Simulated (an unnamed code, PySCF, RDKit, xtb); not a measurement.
# Isomers of GaSiN2H7O, a sample narrowed down

Which of a sample of isomers of GaSiN2H7O is the most stable in the gas at 298.15 K, and what are its properties? The sample is small against all isomers, and the most stable one of this formula need not be in it.

The funnel: GFN2-xTB relaxations, single points with a density functional, relaxations at PBE0-D4/def2-SVP, harmonic vibrations (at GFN2-xTB), and a last energy at a higher level. All values are calculated.

4 further runs of the same task are left out: 4 set aside as unsound or not needed.

### 1 Candidates

Isomers were drawn by moving bonds and hydrogen atoms under normal valences; this is a sample, not all of them. O–O, O–halogen and N–halogen bonds and N–N–N chains are not drawn. That gives 12 candidates. 16 further drawn patterns joined in a later round (c183, c710, c147, c470, c541, c591, c540, c440 and others).

```
label                     SMILES     spin
 c125       [NH2][GaH][Si@H](N)O  singlet
 c138          NN[Si@H](O)[GaH2]  singlet
 c164          N[Si](N)(O)[GaH2]  singlet
 c379    [NH2][Ga]([NH2])[SiH2]O  singlet
 c418          NN[SiH2][O][GaH2]  singlet
 c533     N[SiH2][Ga]([NH2])[OH]  singlet
 c551  [NH2][Ga]([NH2])[O][SiH3]  singlet
 c673        N[O][GaH][NH][SiH3]  singlet
 c783      N[N]([SiH3])[GaH][OH]  singlet
 c878       N[SiH2][NH][GaH][OH]  singlet
 c954  [NH2][Ga]([OH])[NH][SiH3]  singlet
 c961        N[N]([GaH2])[SiH2]O  singlet
```

Candidates are built by distance geometry, with a force field where one applies, in up to four conformers (letters a to d).

### 2 Cheap relaxation of all starts

All 71 starts are relaxed the same way. One of them, c713b (drawn by moving bonds of c183a, generation 2, embedded by distance geometry), in full:

File start.xyz:

```xyz
12
c713b
Ga     0.610165    -0.355577    -0.942894
N     -2.298207    -1.450649    -0.160478
N      0.826436    -0.166260     1.171015
O     -0.271250    -0.605061     1.781054
Si    -1.657259    -0.079887     0.819617
H     -1.698725    -2.287312    -0.145233
H     -2.427532    -1.166931    -1.144833
H     -2.736763     0.307955     1.762031
H     -1.319438     1.090274     0.034006
H      0.786727     0.859015     1.098582
H      0.061676    -1.452506    -1.634581
H      1.007262     0.734464    -1.684173
```

Command:

```console
$ xtb start.xyz --gfn 2 --opt
```

The program printed, cut to the lines that bear on the results:

```text
* xtb version 6.7.1
[...]
          :  # basis functions                  39          :
[...]
          :  # electrons                        30          :
[...]
          :  Hamiltonian                  GFN2-xTB          :
[...]
          :  net charge                          0          :
          :  unpaired electrons                  0          :
[...]
   *** convergence criteria satisfied after 13 iterations ***
[...]
   *** GEOMETRY OPTIMIZATION CONVERGED AFTER 34 ITERATIONS ***
[...]
   *** convergence criteria satisfied after 3 iterations ***
[...]
         ::                     SUMMARY                     ::
         :::::::::::::::::::::::::::::::::::::::::::::::::::::
         :: total energy             -16.433924637782 Eh    ::
         :: gradient norm              0.000391815729 Eh/a0 ::
         :: HOMO-LUMO gap              3.407479833236 eV    ::
         ::.................................................::
         :: SCC energy               -16.549321041919 Eh    ::
         :: -> isotropic ES            0.063782748548 Eh    ::
         :: -> anisotropic ES          0.001112435799 Eh    ::
         :: -> anisotropic XC          0.005198799807 Eh    ::
         :: -> dispersion             -0.008414214091 Eh    ::
         :: repulsion energy           0.115396404137 Eh    ::
         :: add. restraining           0.000000000000 Eh    ::
         :: total charge              -0.000000000000 e     ::
         :::::::::::::::::::::::::::::::::::::::::::::::::::::
[...]
        15        2.0000           -0.3536859              -9.6243 (HOMO)
        16                         -0.2284633              -6.2168 (LUMO)
[...]
          | TOTAL ENERGY              -16.433924637782 Eh   |
          | GRADIENT NORM               0.000391815729 Eh/α |
          | HOMO-LUMO GAP               3.407479833236 eV   |
           -------------------------------------------------
[...]
```

### 3 Distinct minima at GFN2-xTB

71 of the 71 relaxations converged; the search merged 12 into others by its test of bonds and energy. 59 distinct structures remain, the lowest 22 here:

```
label  start                  SMILES after     spin  energy (kcal/mol)           note
c120b  drawn            N[SiH](N)[O][GaH2]  singlet                0.0               
c183a  drawn          N[SiH2][O][GaH][NH2]  singlet                1.5               
c551b  drawn     [NH2][Ga]([NH2])[O][SiH3]  singlet                6.1               
c551c  drawn     [NH2][Ga]([NH2])[O][SiH3]  singlet                6.6               
c147a  drawn  [NH2][GaH]1[NH][SiH2][OH]1 ‡  singlet                6.8  bonds changed
c878a  drawn          N[SiH2][NH][GaH][OH]  singlet               14.6               
c418b  drawn  [NH]1[NH2][GaH2][O][SiH2]1 ‡  singlet               17.2  bonds changed
c147b  drawn         [NH2][GaH][NH][SiH2]O  singlet               17.5               
c931a  drawn           N[SiH](O)[NH][GaH2]  singlet               17.9               
c931b  drawn           N[SiH](O)[NH][GaH2]  singlet               19.1               
c954a  drawn     [NH2][Ga]([OH])[NH][SiH3]  singlet               21.3               
c533c  drawn        N[SiH2][Ga]([NH2])[OH]  singlet               21.4               
c954c  drawn     [NH2][Ga]([OH])[NH][SiH3]  singlet               21.9               
c954d  drawn     [NH2][Ga]([OH])[NH][SiH3]  singlet               22.1               
c793b  drawn            N[SiH](N)[GaH][OH]  singlet               22.1               
c533d  drawn        N[SiH2][Ga]([NH2])[OH]  singlet               22.4               
c533b  drawn        N[SiH2][Ga]([NH2])[OH]  singlet               22.7               
c793a  drawn            N[SiH](N)[GaH][OH]  singlet               22.8               
c418a  drawn  [NH2][NH]1[SiH2][O][GaH2]1 ‡  singlet               26.3  bonds changed
c379a  drawn       [NH2][Ga]([NH2])[SiH2]O  singlet               28.4               
c418d  drawn             NN[SiH2][O][GaH2]  singlet               29.8               
c125a  drawn          [NH2][GaH][Si@H](N)O  singlet               30.1
```

‡ marks the bonded skeleton alone, with all bonds drawn single: no Lewis structure was assigned that passes a check against the bond lengths.

### 4 Screening with a density functional

A choice of the minima (the low ones first, few conformers of a pattern, up to a cap) and the lowest that fell apart get a single point at r2SCAN-D4/def2-SVP on the tight-binding geometry, and one at HF/STO-3G for comparison. Some singlets are also tried as triplets at the same geometry (label ending in t). Within 30 kcal/mol but not screened, among others: c954a, c533c, c954c, c954d, c793b, c533d, c533b, c793a, c418a, c379a and 1 more. The first, c551b:

File input.yaml:

```yaml
crystal:
  periodic: [false, false, false]
  atoms:
    - {symbol: Ga, position_ang: [-0.703750, 1.511297, 1.536140]}
    - {symbol: N, position_ang: [-0.081795, 1.967218, 3.211654]}
    - {symbol: "N", position_ang: [-1.191422, 2.704793, 0.214487]}
    - {symbol: O, position_ang: [-0.835747, -0.196862, 1.183864]}
    - {symbol: Si, position_ang: [-1.014644, -1.723473, 0.661518]}
    - {symbol: H, position_ang: [-0.137186, 1.219582, 3.897475]}
    - {symbol: H, position_ang: [-0.493431, 2.802061, 3.616325]}
    - {symbol: H, position_ang: [-0.641146, 3.556568, 0.174976]}
    - {symbol: H, position_ang: [-1.229202, 2.307493, -0.719303]}
    - {symbol: H, position_ang: [-0.319046, -2.576773, 1.628601]}
    - {symbol: H, position_ang: [-2.453036, -2.001021, 0.620531]}
    - {symbol: H, position_ang: [-0.413331, -1.816920, -0.673216]}
basis:
  gaussian:
    orbitals: def2-SVP
hamiltonian:
  xc: r2scan
  dispersion: d4
scf:
  lower_state_search: "off"
output:
  orbitals: {seedname: orbitals}
```

Command:

```console
$ dft run input.yaml --threads 2 --pin off --max-ram 6090MiB --events-out events.jsonl --progress --plain --runs-dir runs
```

The program printed, cut to the lines that bear on the results:

```text
Warning: RAYON_NUM_THREADS=2 ignored (pool sized by the plan → 2); use --threads N
Functional definition: r2SCAN
  name "r2SCAN"
[...]
1444 factors; their error is unknown
[...]
mean field -65382.58386246 eV, -2402.7656390383 hartree, gradient 6.0e-7 eV, S^2 0.000000; 0 other end points of the search recorded, 0 dependent functions left out
reference -65382.58387529 eV, -2402.7656395099 hartree; 37, 37 occupied and 90, 90 virtual orbitals, 1444 factors
Total energy: -65382.64819990 eV, -2402.7680033957 hartree
Checks for a lower state left out: stability, starts, cluster_reference, orbital_swaps, neighbouring_geometries, increment
```

Wall time 3.3 s (2 threads of Arm Neoverse V2, shared host); peak memory 0.17 GiB.

Relative energies in kcal/mol, each column from its lowest structure that stays in one piece:

```
 label                        SMILES     spin  GFN2-xTB  HF/STO-3G  r2SCAN-D4/def2-SVP
 c120b            N[SiH](N)[O][GaH2]  singlet       0.0        8.1                 0.0
 c183a          N[SiH2][O][GaH][NH2]  singlet       1.5        3.3                 4.5
 c931b           N[SiH](O)[NH][GaH2]  singlet      19.1       13.1                 7.4
 c931a           N[SiH](O)[NH][GaH2]  singlet      17.9       13.3                 7.7
 c147b         [NH2][GaH][NH][SiH2]O  singlet      17.5        3.6                10.1
 c551c     [NH2][Ga]([NH2])[O][SiH3]  singlet       6.6        5.7                13.3
 c551b     [NH2][Ga]([NH2])[O][SiH3]  singlet       6.1        8.0                13.5
 c147a  [NH2][GaH]1[NH][SiH2][OH]1 ‡  singlet       6.8        0.0                14.5
 c878a          N[SiH2][NH][GaH][OH]  singlet      14.6       16.1                23.3
 c418b  [NH]1[NH2][GaH2][O][SiH2]1 ‡  singlet      17.2       19.9                37.0
c120bt            N[SiH](N)[O][GaH2]  triplet         –          –               105.1
 c440b    [NH2][Ga].[OH][NH][SiH3] ‡  singlet      67.8      113.9               105.4
c931bt           N[SiH](O)[NH][GaH2]  triplet         –          –               114.0
c183at          N[SiH2][O][GaH][NH2]  triplet         –          –               120.7
```

‡ marks the bonded skeleton alone, with all bonds drawn single: no Lewis structure was assigned that passes a check against the bond lengths.

Measured from c120b, GFN2-xTB misplaces c418b by 20 kcal/mol against r2SCAN-D4/def2-SVP, so minima dropped on its energies alone could hide the lowest isomer.

### 5 Starts that the search flagged

The search flagged some starts as rearranged, broken or without a Lewis structure after GFN2-xTB; these are relaxed at r2SCAN-D4/def2-SVP instead (label ending in r). The first, c164ar:

File input.yaml:

```yaml
crystal:
  periodic: [false, false, false]
  atoms:
    - {symbol: Ga, position_ang: [-2.367761, -0.650526, 1.894548]}
    - {symbol: N, position_ang: [0.400113, 0.853509, 2.677412]}
    - {symbol: "N", position_ang: [-1.137667, 2.194833, 0.546875]}
    - {symbol: O, position_ang: [0.162250, -0.232790, -0.051553]}
    - {symbol: Si, position_ang: [-0.651372, 0.659862, 1.196645]}
    - {symbol: H, position_ang: [1.244064, 0.304006, 2.582684]}
    - {symbol: H, position_ang: [0.562762, 1.865984, 2.800778]}
    - {symbol: H, position_ang: [-2.182652, 2.192705, 0.228809]}
    - {symbol: H, position_ang: [-0.954268, 2.956787, 1.204519]}
    - {symbol: H, position_ang: [0.833006, 0.258182, -0.518284]}
    - {symbol: H, position_ang: [-3.613454, -0.638477, 0.946625]}
    - {symbol: H, position_ang: [-1.966391, -2.098794, 1.897997]}
basis:
  gaussian: {orbitals: def2-SVP}
hamiltonian: {xc: r2scan, dispersion: d4}
scf: {lower_state_search: off}
relax: {f_tol: 0.01}
output: {orbitals: {seedname: orbitals}}
```

Command:

```console
$ dft run input.yaml --threads 2 --pin off --max-ram 6090MiB --events-out events.jsonl --progress --plain --runs-dir runs
```

The program printed, cut to the lines that bear on the results:

```text
Warning: RAYON_NUM_THREADS=2 ignored (pool sized by the plan → 2); use --threads N
[...]
Functional definition: r2SCAN
  name "r2SCAN"
[...]
1444 factors; their error is unknown
[...]
mean field -65380.82674961 eV, -2402.7010663321 hartree, gradient 6.6e-6 eV, S^2 0.000000; 0 other end points of the search recorded, 0 dependent functions left out
[...]
reference -65380.82676294 eV, -2402.7010668218 hartree; 37, 37 occupied and 90, 90 virtual orbitals, 1444 factors
[...]
Atom 8 at    -1.359137     2.936664     1.425415 Å, force     0.000507    -0.000759    -0.001188 eV/Å
Atom 9 at     0.690435     0.609910    -0.743952 Å, force     0.000088    -0.002575     0.001022 eV/Å
Atom 10 at    -3.711829    -0.903341     0.998264 Å, force     0.002347    -0.000985     0.001017 eV/Å
Atom 11 at    -2.010614    -2.180474     2.590610 Å, force    -0.000902     0.001701    -0.000184 eV/Å
Dipole moment:     0.282220     0.504146     0.037014 e Å
Checks for a lower state left out: stability, starts, cluster_reference, orbital_swaps, neighbouring_geometries, increment
```

Wall time 62 s (2 threads of Arm Neoverse V2, shared host); peak memory 0.18 GiB.

Energies at r2SCAN-D4/def2-SVP after that relaxation, from the lowest structure of the screen (which was not relaxed at this level):

```
 label             SMILES     spin  energy (kcal/mol)
c164ar  N[Si](N)(O)[GaH2]  singlet               17.6
```

### 6 Refinement at PBE0-D4/def2-SVP

The first, c551b:

File input.yaml:

```yaml
crystal:
  periodic: [false, false, false]
  atoms:
    - {symbol: Ga, position_ang: [-0.703750, 1.511297, 1.536140]}
    - {symbol: N, position_ang: [-0.081795, 1.967218, 3.211654]}
    - {symbol: "N", position_ang: [-1.191422, 2.704793, 0.214487]}
    - {symbol: O, position_ang: [-0.835747, -0.196862, 1.183864]}
    - {symbol: Si, position_ang: [-1.014644, -1.723473, 0.661518]}
    - {symbol: H, position_ang: [-0.137186, 1.219582, 3.897475]}
    - {symbol: H, position_ang: [-0.493431, 2.802061, 3.616325]}
    - {symbol: H, position_ang: [-0.641146, 3.556568, 0.174976]}
    - {symbol: H, position_ang: [-1.229202, 2.307493, -0.719303]}
    - {symbol: H, position_ang: [-0.319046, -2.576773, 1.628601]}
    - {symbol: H, position_ang: [-2.453036, -2.001021, 0.620531]}
    - {symbol: H, position_ang: [-0.413331, -1.816920, -0.673216]}
basis:
  gaussian: {orbitals: def2-SVP}
relax: {f_tol: 0.006}
scf: {lower_state_search: off}
hamiltonian: {xc: {name: PBE0}, dispersion: d4}
```

Command:

```console
$ dft run input.yaml --threads 2 --pin off --max-ram 6090MiB --events-out events.jsonl --progress --plain --runs-dir runs
```

The program printed, cut to the lines that bear on the results:

```text
Warning: RAYON_NUM_THREADS=2 ignored (pool sized by the plan → 2); use --threads N
[...]
Functional definition: PBE0
  name "PBE0"
[...]
1348 factors; integrals over basis functions are off by at most 6.3e-4 eV
[...]
mean field -65370.24937838 eV, -2402.3123551090 hartree, gradient 5.9e-6 eV, S^2 0.000000; 0 other end points of the search recorded, 0 dependent functions left out
[...]
Atom 8 at    -0.912574     1.819955    -0.721302 Å, force     0.000261    -0.000320    -0.001136 eV/Å
Atom 9 at    -0.084083    -2.683516     0.792388 Å, force     0.001814    -0.000428    -0.000800 eV/Å
Atom 10 at    -2.451168    -2.159851     0.825764 Å, force     0.000029     0.001189    -0.001123 eV/Å
Atom 11 at    -1.001106    -1.105297    -0.800513 Å, force     0.000220     0.000617    -0.001712 eV/Å
Dipole moment:     0.036876     0.514017     0.005613 e Å
Checks for a lower state left out: stability, starts, cluster_reference, orbital_swaps, neighbouring_geometries, increment
```

Wall time 87 s (2 threads of Arm Neoverse V2, shared host); peak memory 0.29 GiB.

Energy change by step (eV): 0.0000, -0.1108, -0.1295, -0.1488, -0.1528, -0.1577, -0.1634, -0.1684, -0.1763, -0.1785, -0.1803, -0.1812, -0.1815, -0.1820, -0.1825, -0.1828, -0.1832, -0.1834, -0.1836, -0.1836, -0.1837, -0.1837, -0.1837, -0.1838, -0.1838.

After the run. Bond lengths: Ga1–N2 1.803 Å, Ga1–N3 1.806 Å, Ga1–O4 1.789 Å, O4–Si5 1.644 Å, N2–H6 1.012 Å, N2–H7 1.011 Å, N3–H8 1.012 Å, N3–H9 1.012 Å, Si5–H10 1.495 Å, Si5–H11 1.497 Å, Si5–H12 1.503 Å. Some angles: N2–Ga1–N3 126.5°, N2–Ga1–O4 115.5°, N3–Ga1–O4 118.0°, Ga1–O4–Si5 139.6°, Ga1–N2–H6 120.4°, Ga1–N2–H7 123.2°, Ga1–N3–H8 122.8°, Ga1–N3–H9 121.1°, O4–Si5–H10 110.4°, O4–Si5–H11 111.1°.

[end of part 1 of 3]
